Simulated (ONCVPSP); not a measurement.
# Pseudopotential generation for H: ONCV, LDA (Perdew-Wang 92)

Do these settings give a usable potential? It is generated, then checked for transferability, scattering, ghosts and hardness.

The numbers are computed with ONCVPSP 4.0.1 (LDA (Perdew-Wang 92), scalar-relativistic, spin-unpolarised reference atom).

**1. The atom and the settings**

Typed settings, in words:

```json
{
  "element": "hydrogen (H, Z = 1)",
  "type": "optimised norm-conserving Vanderbilt (ONCV)",
  "frozen core": "none",
  "valence charge": "1",
  "reference configuration": "1s1",
  "partial waves": "1s: rc 0.80 bohr, ncon 4, nbas 7, qcut 7 1/bohr, 2 projectors, debl 2.2 Ha; p scattering state at 0.19 Ha: rc 0.80 bohr, ncon 3, nbas 6, qcut 11 1/bohr, 1 projector",
  "local potential": "polynomial inside 0.70 bohr (lpopt 5, dvloc0 0 Ha)",
  "core correction": "not asked for"
}
```

The nodes and maxima of the atom's own shells, from an earlier all-electron run, set the scale for the radii.

All-electron outer shells of the reference configuration (LDA (PZ), scalar-relativistic, ld1.x):

```
shell  level (eV)  outermost node (bohr)  outermost maximum (bohr)
   1s       -6.36                      –                      1.05
```

**2. Generation**

H.dat reads:

```
# ATOM AND REFERENCE CONFIGURATION
# atsym  z   nc   nv     iexc    psfile
  H 1.00    0    1  -001012      upf
#
#   n    l    f
    1    0    1.00
#
# PSEUDOPOTENTIAL AND OPTIMIZATION
# lmax
    1
#
#   l,   rc,      ep,       ncon, nbas, qcut
    0    0.80    0.00    4    7    7.00
    1    0.80    0.19    3    6   11.00
#
# LOCAL POTENTIAL
# lloc, lpopt,  rc(5),   dvloc0
    4    5    0.70    0.00
#
# VANDERBILT-KLEINMAN-BYLANDER PROJECTORs
# l, nproj, debl
    0    2    2.20
    1    1    3.80
#
# MODEL CORE CHARGE
# icmod, fcfact, rcfact
    0    0.00    0.00
#
# LOG DERIVATIVE ANALYSIS
# epsh1, epsh2, depsh
   -2.00    5.00    0.02
#
# OUTPUT GRID
# rlmax, drl
    6.00    0.01
#
# TEST CONFIGURATIONS
# ncnf
    1
# nvcnf
#   n    l    f
    1
    1    0    0.50
#
```

Launch:

```bash
$ oncvpsp.x < H.dat > H.out
```

The output, H.out (without the consistency checks and plot data):

```text
ONCVPSP  (Optimized Norm-Conservinng Vanderbilt PSeudopotential)
scalar-relativistic version 4.0.1

#   n    l    f        energy (Ha)
    1    0    1.00    -2.3345876E-01

Reference configufation results
  iterations    20
  all-electron total energy (Ha)   -4.45672080D-01

Begin loop to  construct optimized pseudo wave functions
and semi-local pseudopoentials for all angular momenta

   Wellstate for l =  0  n =  2
     eigenvalue =   1.9665
     asymptotic potential =   2.4665
     half-point radius =  1.9172

Calculating optimized projector #   1

 for l=   0

    Fraction of norm inside rc  0.188645
    Optimizing pswf for qcut=   6.98 a_B^-1,  ecut=  24.39 Ha
    Residual kinetic energy error=  6.45D-04 Ha

    Energy error per electron        Cutoff
         Ha          eV             Ha
         0.01000     0.27211        9.46
         0.00100     0.02721       21.57
         0.00010     0.00272       78.83
         0.00001     0.00027      175.96

Calculating optimized projector #   2

 for l=   0

    Fraction of norm inside rc  0.168018
    Optimizing pswf for qcut=   6.98 a_B^-1,  ecut=  24.39 Ha
    Residual kinetic energy error=  1.68D-03 Ha

    Energy error per electron        Cutoff
         Ha          eV             Ha
         0.01000     0.27211       13.77
         0.00100     0.02721       27.13
         0.00010     0.00272       60.79
         0.00001     0.00027      166.22

   Wellstate for l =  1  n =  2
     eigenvalue =   0.1900
     asymptotic potential =   0.6900
     half-point radius =  6.0757

Calculating optimized projector #   1

 for l=   1

    Fraction of norm inside rc  0.003670
    Optimizing pswf for qcut=  11.00 a_B^-1,  ecut=  60.47 Ha
    Residual kinetic energy error=  1.13D-08 Ha

    Energy error per electron        Cutoff
         Ha          eV             Ha
         0.01000     0.27211        1.06
         0.00100     0.02721        2.92
         0.00010     0.00272        7.90
         0.00001     0.00027       18.44

Construct Vanderbilt / Kleinmman-Bylander projectors

B matrix Hermiticity error, ll=   0
   1   2    4.7481E-05

  Orthonormal projector coefficients -9.4512E+00 -1.2669E+00

Pseudoatom total energy   -0.445605

Diagnostic tests using Vanderbilt-Kleinman-Bylander pseudopotentials
  1 or more projectors used as specified by nproj input data

   l    rcore       rmatch      e in        delta e   norm test  slope test

   0   0.8037126   0.8281151  -0.2334588  -0.0000031   1.0000063   1.0000049
   0   0.8037126   0.8281151   1.9665412   0.0000025   1.0000784   1.0000784

   1   0.8037126   0.8281151   0.1900000  -0.0000022   1.0000007   1.0000007

 Testing for bound ghosts
   n   l    E NL Schr. Eq   E Basis Diag.   E Cutoff

   1   0       -0.233462       -0.012535    288.44

 Testing for highly-localized positive-energy ghosts
       l    <radius>/rc     E Basis Diag.   E Cutoff

Test configuration 0

   n   l     f        eae           eps        diff
   1   0  1.0000   -0.23345876   -0.23346188   -3.12D-06

    Total energies and differences
      AE_ref= -4.45672080D-01  AE_tst= -4.45672080D-01  dif=  0.00D+00
      PS_ref= -4.45604737D-01  PS_tst= -4.45604737D-01  dif=  3.89D-16
      PSP excitation error= -3.89D-16

Test configuration 1

   n   l     f        eae           eps        diff
   1   0  0.5000   -0.45310618   -0.45304444    6.17D-05

    Total energies and differences
      AE_ref= -4.45672080D-01  AE_tst= -2.75090234D-01  dif=  1.71D-01
      PS_ref= -4.45604737D-01  PS_tst= -2.75033724D-01  dif=  1.71D-01
      PSP excitation error=  1.08D-05
```

Wall time 2 s (1 thread of Intel Xeon Platinum 8259CL at 2.50GHz, shared host).

All-electron and pseudo partial waves u(r) = r·R(r), from the program's wave files:

| r (bohr) | 1s AE | 1s PS |
| --- | --- | --- |
| 0.040 | 0.0712 | 0.0606 |
| 0.080 | 0.1367 | 0.1203 |
| 0.120 | 0.1971 | 0.1781 |
| 0.160 | 0.2524 | 0.2337 |
| 0.200 | 0.3032 | 0.2866 |
| 0.240 | 0.3496 | 0.3367 |
| 0.280 | 0.3918 | 0.3837 |
| 0.320 | 0.4303 | 0.4274 |
| 0.360 | 0.4652 | 0.4671 |
| 0.400 | 0.4968 | 0.5025 |
| 0.440 | 0.5252 | 0.5333 |
| 0.480 | 0.5508 | 0.5594 |
| 0.520 | 0.5736 | 0.5813 |
| 0.560 | 0.5939 | 0.5997 |
| 0.600 | 0.6118 | 0.6156 |
| 0.640 | 0.6276 | 0.6295 |
| 0.680 | 0.6413 | 0.6421 |
| 0.720 | 0.6532 | 0.6533 |
| 0.760 | 0.6632 | 0.6632 |
| 0.800 | 0.6717 | 0.6717 |
| 0.840 | 0.6786 | 0.6786 |
| 0.880 | 0.6841 | 0.6841 |
| 0.920 | 0.6883 | 0.6883 |
| 0.960 | 0.6914 | 0.6914 |
| 1.000 | 0.6933 | 0.6933 |
| 1.040 | 0.6941 | 0.6941 |

**3. The configuration tests of the same run**

Energies count from the reference configuration 1s1; the error is all-electron less pseudo.

```csv
valence configuration,charge,ΔE all-electron (eV),error AE − PS (meV)
1s0.5,+0.5,4.642,+0.3
```

**4. Scattering by logarithmic derivatives**

Taken from the files of the generation run. The phase is arctan(r·R′/R) of the radial function R, unwrapped, with energies in Ha. A pole is an energy at which the radial function vanishes at the test radius. The pseudo phase is shifted by a multiple of π to meet the all-electron one at the reference energy. Levels narrower than the energy grid can be missing from the poles. The last column is the largest difference on the grid between −0.5 and +0.5 Ha.

| channel | radius (bohr) | reference (Ha) | poles AE | poles PS | window around the reference with phases within 0.05 rad (Ha) | largest difference near zero (rad) |
| --- | --- | --- | --- | --- | --- | --- |
| s | 0.81 | -0.23 | 4.64 | 4.64 | the whole range | 0.000 |
| p | 0.81 | 0.19 | none | none | the whole range | 0.000 |

Phases (rad) along the scan:

| E (Ha) | s AE | s PS | p AE | p PS |
| --- | --- | --- | --- | --- |
| -1.98 | 0.179 | 0.179 | 0.875 | 0.875 |
| -1.62 | 0.013 | 0.013 | 0.835 | 0.835 |
| -1.26 | -0.166 | -0.166 | 0.789 | 0.789 |
| -0.90 | -0.350 | -0.350 | 0.738 | 0.738 |
| -0.54 | -0.527 | -0.527 | 0.680 | 0.680 |
| -0.18 | -0.688 | -0.688 | 0.613 | 0.613 |
| 0.18 | -0.828 | -0.828 | 0.537 | 0.537 |
| 0.54 | -0.948 | -0.948 | 0.451 | 0.451 |
| 0.90 | -1.050 | -1.050 | 0.353 | 0.353 |
| 1.26 | -1.136 | -1.136 | 0.244 | 0.244 |
| 1.62 | -1.210 | -1.210 | 0.123 | 0.123 |
| 1.98 | -1.273 | -1.273 | -0.006 | -0.006 |
| 2.34 | -1.328 | -1.328 | -0.140 | -0.140 |
| 2.70 | -1.376 | -1.376 | -0.275 | -0.275 |
| 3.06 | -1.419 | -1.419 | -0.407 | -0.406 |
| 3.42 | -1.458 | -1.458 | -0.530 | -0.530 |
| 3.78 | -1.494 | -1.494 | -0.643 | -0.643 |
| 4.14 | -1.527 | -1.527 | -0.745 | -0.745 |
| 4.50 | -1.559 | -1.559 | -0.835 | -0.835 |
| 4.86 | -1.589 | -1.589 | -0.915 | -0.914 |

**5. Plane-wave cutoff and ghosts**

Read off the output, the cutoffs (Ha) at which the residual kinetic energy of the hardest occupied pseudo-wave falls to 1 and 0.1 mHa per electron: 22 Ha and 79 Ha.

The program's own ghost test: no bound ghost flagged; no localised positive-energy state flagged.

Cutoff (Ha) at which the first wave of each channel reaches a given error (Ha per electron):

```
  error      s     p
1.0e-02    9.5   1.1
3.2e-03   15.2   1.7
1.0e-03   21.6   2.9
3.2e-04   29.8   4.8
1.0e-04   78.8   7.9
3.2e-05  153.7  12.3
1.0e-05  176.0  18.4
```

**6. Results**

| quantity | value |
| --- | --- |
| cutoffs for 1 and 0.1 mHa per electron, occupied waves | 22 Ha and 79 Ha |
| bound ghosts | none found |
| GHOST(+) flags | none at low energy |
| largest test error (AE − PS) | +0.3 meV, for 1s0.5 |
| largest phase difference near zero energy, channels read | 0.000 rad |

What this shows: By total energies transferability is very good: the largest error is 0.3 meV on 4.6 eV, for 1s0.5. It counts as of middling hardness, with 22 Ha needed at the looser tolerance. The tighter tolerance needs 79 Ha, and converged work needs a cutoff nearer that. The program's ghost test flags no bound state. Near zero energy the phases of the channels with partial waves agree within 0.001 rad.
